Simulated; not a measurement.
# CH₇NSi (built from SMILES C[SiH2]N): search for a transition state

Is there a first-order saddle for this 1,2-elimination, which should form H2–H4 and break Si1–H2, N3–H4, and which two structures does it connect?

Method: PBE0-D4, def2-SVP first, then def2-TZVP; program: unnamed code, Gaussian basis.

117 further runs of the same task are left out: 3 that didn't finish, 114 set aside as unsound or not needed.

### Step 1. Where the work starts

The guess: 10 atoms, charge 0, spin multiplicity 1.

Atoms are counted from 1 here; the program's logs count them from 0.

Bond lengths: Si1–N3 1.658 Å, Si1–H5 1.470 Å, Si1–C6 1.900 Å, N3–H7 1.016 Å, C6–H8 1.087 Å, C6–H9 1.088 Å, C6–H10 1.087 Å. Angles: N3–Si1–H5 127.9°, N3–Si1–C6 124.2°, H5–Si1–C6 104.8°, Si1–N3–H7 126.5°, Si1–C6–H8 112.5°, Si1–C6–H9 111.2°, Si1–C6–H10 110.7°, H8–C6–H9 107.3°, H8–C6–H10 107.7°, H9–C6–H10 107.2°.

Geometry (Å):

```
atom    x (Å)    y (Å)    z (Å)
 Si1   0.1100   0.5913   0.1173
  H2   1.6471   0.2603  -0.9065
  N3  -0.2356   0.9259  -1.4696
  H4   1.0418   0.5282  -1.6335
  H5   0.3884   1.5436   1.2016
  C6  -0.3756  -1.0209   0.9981
  H7  -1.1250   1.2497  -1.8400
  H8   0.3207  -1.2880   1.7889
  H9  -1.3627  -0.9416   1.4487
 H10  -0.4091  -1.8486   0.2950
```

Distances that are to change: H2–H4 0.98 Å, Si1–H2 1.88 Å, N3–H4 1.35 Å.

### Step 2. Relaxing the guess with the reacting distances held

hold/in.yaml

```yaml
crystal:
  periodic: [false, false, false]
  atoms:
    - {symbol: Si, position_ang: [0.110000, 0.591300, 0.117300]}
    - {symbol: H, position_ang: [1.647100, 0.260300, -0.906500]}
    - {symbol: N, position_ang: [-0.235600, 0.925900, -1.469600]}
    - {symbol: H, position_ang: [1.041800, 0.528200, -1.633500]}
    - {symbol: H, position_ang: [0.388400, 1.543600, 1.201600]}
    - {symbol: C, position_ang: [-0.375600, -1.020900, 0.998100]}
    - {symbol: H, position_ang: [-1.125000, 1.249700, -1.840000]}
    - {symbol: H, position_ang: [0.320700, -1.288000, 1.788900]}
    - {symbol: H, position_ang: [-1.362700, -0.941600, 1.448700]}
    - {symbol: H, position_ang: [-0.409100, -1.848600, 0.295000]}
basis:
  gaussian: {orbitals: def2-SVP}
hamiltonian: {xc: pbe0, dispersion: d4}
relax: {f_tol: 0.08, max_steps: 120, escape_saddle: false, constraints: [{distance: [1, 3]}, {distance: [0, 1]}, {distance: [2, 3]}]}
```

The run is started by

```sh
$ dft run in.yaml --threads 2 --pin off --events-out ev --progress --plain --max-ram 4352MiB
```

The runs that follow: A starting Hessian; Saddle search in the small basis; Saddle search in triple zeta; Checking the order of the point; Relaxing after a step of 0.30 Å one way along the mode; Relaxing after a step of 0.30 Å the other way along the mode.

What does the calculation give? Wanted: imaginary mode; barrier from the start side; barrier from the end side; energy of the step; pairs that change; zero-point energy at the saddle.

**Answer**, as computed:

```
                       quantity                                      value
                 imaginary mode                                 1324i cm⁻¹
    barrier from the start side                               326.4 kJ/mol
      barrier from the end side                                92.9 kJ/mol
             energy of the step                              +233.6 kJ/mol
              pairs that change  H2–H4 formed, Si1–H2 broken, N3–H4 broken
zero-point energy at the saddle                                   1.965 eV
```

What this shows: The point has a single imaginary mode (1324i cm⁻¹), as a transition state must. The two relaxations end on the structures that were planned. At PBE0-D4/def2-TZVP the electronic barrier is 326.4 kJ/mol, about 132 kT at 298 K, and the step runs 233.6 kJ/mol uphill. With so stiff a mode tunnelling counts: Wigner's rough correction is a factor of 2.7 at 298 K. A step off the saddle overshot and began above it in energy, so the link to its end is likely but not proven.

Cost: 122 of the runs behind this (inputs of 2 to 10 atoms) took 0.1 s to 4.2 min of wall time each (median 4 s), on 2 threads of Arm Neoverse N1. For example: PBE0-D4/def2-SVP (5 runs, 10 atoms), 1.4 to 93 s each; PBE0-D4/def2-TZVPP (5 runs, 2 to 10 atoms), 0.15 to 4.2 s each; PBE0-D4/def2-TZVP relaxation (2 runs, 2 to 8 atoms), 0.2 to 12 s each; PBE0-D4/def2-TZVP vibrational analysis (5 runs, 2 to 10 atoms), 0.35 s to 2.5 min each; PBE0-D4/def2-TZVP (2 runs, 10 atoms), 68 s to 4.2 min each. The times give a sense of scale, and aren't a controlled comparison. The hosts were shared, and the program was a development build.
